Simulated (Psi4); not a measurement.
# GaSiH4F (SMILES [F][GaH][SiH3]): r2SCAN/cc-pVQZ (density fitting with def2-universal-jkfit, sweep point 5)

What is the vertical singlet–triplet gap of GaSiH4F at r2SCAN/cc-pVQZ (density fitting with def2-universal-jkfit, sweep point 5)? 

Program for the calculation: Psi4 1.11.

## (1) The structure to begin with

GaSiH4F has 7 atoms, charge 0, and is taken as a singlet. As SMILES, `[F][GaH][SiH3]`. Geometry: relaxed at PBE0-D4/def2-TZVP.

Bond lengths: F1–Ga2 1.766 Å, Ga2–Si3 2.406 Å, Ga2–H4 1.565 Å, Si3–H5 1.487 Å, Si3–H6 1.487 Å, Si3–H7 1.487 Å. Angles: F1–Ga2–Si3 112.7°, F1–Ga2–H4 112.3°, Si3–Ga2–H4 135.0°, Ga2–Si3–H5 109.4°, Ga2–Si3–H6 111.2°, Ga2–Si3–H7 109.6°, H5–Si3–H6 108.8°, H5–Si3–H7 108.9°, H6–Si3–H7 108.9°.

## (2) The energy at r2SCAN/cc-pVQZ (density fitting with def2-universal-jkfit, sweep point 5)

Contents of fgah4si.py:

```python
import psi4

psi4.set_memory(1600000000)
psi4.set_num_threads(1)
psi4.core.set_output_file('psi4.out', False)

molecule = psi4.geometry("""
0 1
F      0.231600    -2.152100     1.342200
Ga     0.019100    -0.400000     1.279300
Si    -0.029700     0.450800    -0.970800
H     -0.096900     0.235400     2.704700
H     -1.196100    -0.125700    -1.691600
H     -0.144400     1.933400    -0.983000
H      1.216400     0.058100    -1.680800
units angstrom
symmetry c1
""")

psi4.set_options({
    'puream': True,
    'scf_type': 'df',
    'dft_radial_points': 99,
    'dft_spherical_points': 590,
    'df_basis_scf': 'def2-universal-jkfit',
})

energy_value, wavefunction = psi4.energy('r2scan/cc-pVQZ', return_wfn=True)
print(f'r2scan/cc-pVQZ energy: {energy_value:.10f} Eh')
```

On the command line:

```console
$ python fgah4si.py
```

psi4.out:

```text
[...]
  Running in c1 symmetry.
[...]
  Nuclear repulsion =  246.997178545031261
[...]
  Multiplicity = 1
[...]
  Nalpha       = 29
  Nbeta        = 29
[...]
    Number of basis functions: 302
[...]
   @DF-RKS iter   1: -2314.78884870245520   -1.62299e+00   9.26301e-03 ADIIS/DIIS
[...]
   @DF-RKS iter  11: -2316.65107495319990   -8.96666e-08   2.66057e-07 DIIS
[...]
    Orbital Energies [Eh]
    ---------------------
    Doubly Occupied:
       1A   -372.008054     2A    -65.850308     3A    -45.755915
       4A    -40.480137     5A    -40.475669     6A    -40.475351
       7A    -24.427372     8A     -5.459771     9A     -5.215854
      10A     -3.731449    11A     -3.719707    12A     -3.717882
      13A     -3.558006    14A     -3.557463    15A     -3.557439
      16A     -1.079393    17A     -0.775661    18A     -0.772644
      19A     -0.770978    20A     -0.765651    21A     -0.762831
      22A     -0.520038    23A     -0.427076    24A     -0.350132
      25A     -0.342688    26A     -0.335007    27A     -0.334685
      28A     -0.329830    29A     -0.262554
[...]
  @DF-RKS Final Energy: -2316.65107495319990
   => Energetics <=
    Nuclear Repulsion Energy =            246.9971785450312609
    One-Electron Energy =               -3720.2273998475961889
    Two-Electron Energy =                1264.4551303508446836
    DFT Exchange-Correlation Energy =    -107.8759840014796652
    Empirical Dispersion Energy =           0.0000000000000000
    VV10 Nonlocal Energy =                  0.0000000000000000
    Total Energy =                      -2316.6510749531998954
[...]
 Multipole Moments:
 ------------------------------------------------------------------------------------
     Multipole            Electronic (a.u.)      Nuclear  (a.u.)        Total (a.u.)
 ------------------------------------------------------------------------------------
 L = 1.  Multiply by 2.5417464519 to convert [e a0] to [Debye]
 Dipole X            :          0.3080818           -0.4068427           -0.0987609
 Dipole Y            :         -4.1017849            4.9629024            0.8611175
 Dipole Z            :          8.3905901           -8.5775386           -0.1869485
 Magnitude           :                                                    0.8866943
[...]
```

On the terminal:

```text
r2scan/cc-pVQZ energy: -2316.6510749532 Eh
```

Wall time 81 s (1 thread of INTEL XEON PLATINUM 8581C at 2.30GHz (Emerald Rapids), shared host); peak memory 1.7 GiB.

## (3) The triplet at the same level

Contents of job.py:

```python
import psi4

psi4.set_memory('1600 MB')
psi4.set_num_threads(1)
psi4.set_output_file('fgah4si.out', False)

molecule = psi4.geometry("""
0 3
F      0.231600    -2.152100     1.342200
Ga     0.019100    -0.400000     1.279300
Si    -0.029700     0.450800    -0.970800
H     -0.096900     0.235400     2.704700
H     -1.196100    -0.125700    -1.691600
H     -0.144400     1.933400    -0.983000
H      1.216400     0.058100    -1.680800
symmetry c1
""")

options = {'reference': 'uks', 'puream': True, 'scf_type': 'df', 'dft_radial_points': 99, 'dft_spherical_points': 590, 'maxiter': 100, 'df_basis_scf': 'def2-universal-jkfit'}
psi4.set_options(options)

e, wfn = psi4.energy("r2scan/cc-pVQZ", molecule=molecule, return_wfn=True)
print(f'r2scan/cc-pVQZ energy: {e:.10f} Eh')
```

On the command line:

```console
$ python job.py
```

fgah4si.out:

```text
[...]
  Running in c1 symmetry.
[...]
  Nuclear repulsion =  246.997178545031261
[...]
  Multiplicity = 3
[...]
  Nalpha       = 30
  Nbeta        = 28
[...]
    Number of basis functions: 302
[...]
   @DF-UKS iter   1: -2314.44713368653038   -1.28128e+00   9.50672e-03 ADIIS/DIIS
[...]
   @DF-UKS iter  15: -2316.50940804658603   -1.26737e-07   4.91928e-07 DIIS
[...]
   @S^2 Observed:                2.007103080E+00
[...]
    Orbital Energies [Eh]
    ---------------------
    Alpha Occupied:
       1A   -372.008205     2A    -65.905168     3A    -45.755613
       4A    -40.478120     5A    -40.477536     6A    -40.475751
       7A    -24.443714     8A     -5.459433     9A     -5.266504
      10A     -3.724943    11A     -3.722944    12A     -3.720145
      13A     -3.613559    14A     -3.606945    15A     -3.606299
      16A     -1.093763    17A     -0.776109    18A     -0.772955
      19A     -0.771409    20A     -0.766962    21A     -0.765045
      22A     -0.559523    23A     -0.449243    24A     -0.375772
      25A     -0.366268    26A     -0.361711    27A     -0.353243
      28A     -0.347995    29A     -0.311970    30A     -0.132105
    Alpha Virtual:
[...]
  @DF-UKS Final Energy: -2316.50940804658603
   => Energetics <=
    Nuclear Repulsion Energy =            246.9971785450312609
    One-Electron Energy =               -3719.3106448705984803
    Two-Electron Energy =                1263.6187451203329601
    DFT Exchange-Correlation Energy =    -107.8146868413516586
    Empirical Dispersion Energy =           0.0000000000000000
    VV10 Nonlocal Energy =                  0.0000000000000000
    Total Energy =                      -2316.5094080465860316
  UHF NO Occupations:
  HONO-2 :   28  A 1.9983399
  HONO-1 :   29  A 1.0000000
[...]
 Multipole Moments:
 ------------------------------------------------------------------------------------
     Multipole            Electronic (a.u.)      Nuclear  (a.u.)        Total (a.u.)
 ------------------------------------------------------------------------------------
 L = 1.  Multiply by 2.5417464519 to convert [e a0] to [Debye]
 Dipole X            :          0.2998974           -0.4068427           -0.1069453
 Dipole Y            :         -3.9986088            4.9629024            0.9642936
 Dipole Z            :          7.8756742           -8.5775386           -0.7018643
 Magnitude           :                                                    1.1974611
[...]
```

The script printed:

```text
r2scan/cc-pVQZ energy: -2316.5094080466 Eh
```

It took 2.9 min on 1 thread of INTEL XEON PLATINUM 8581C at 2.30GHz (Emerald Rapids), shared host; peak memory 1.7 GiB.

## (4) What came out

At r2SCAN/cc-pVQZ (density fitting with def2-universal-jkfit, sweep point 5):

| quantity | value |
| --- | --- |
| singlet: total energy | -2316.65107 Eh |
| singlet: dipole moment | 2.25 D |
| singlet: HOMO energy | -7.14 eV |
| singlet: LUMO energy | -2.54 eV |
| singlet: HOMO–LUMO gap | 4.60 eV |
| triplet: total energy | -2316.50941 Eh |
| triplet: dipole moment | 3.04 D |
| triplet: HOMO energy (highest over α and β) | -3.59 eV |
| triplet: ⟨S²⟩ | 2.007 |
| vertical energy of the triplet above the singlet | 3.855 eV |

At this shape the triplet lies 3.85 eV (89 kcal/mol) above the singlet.
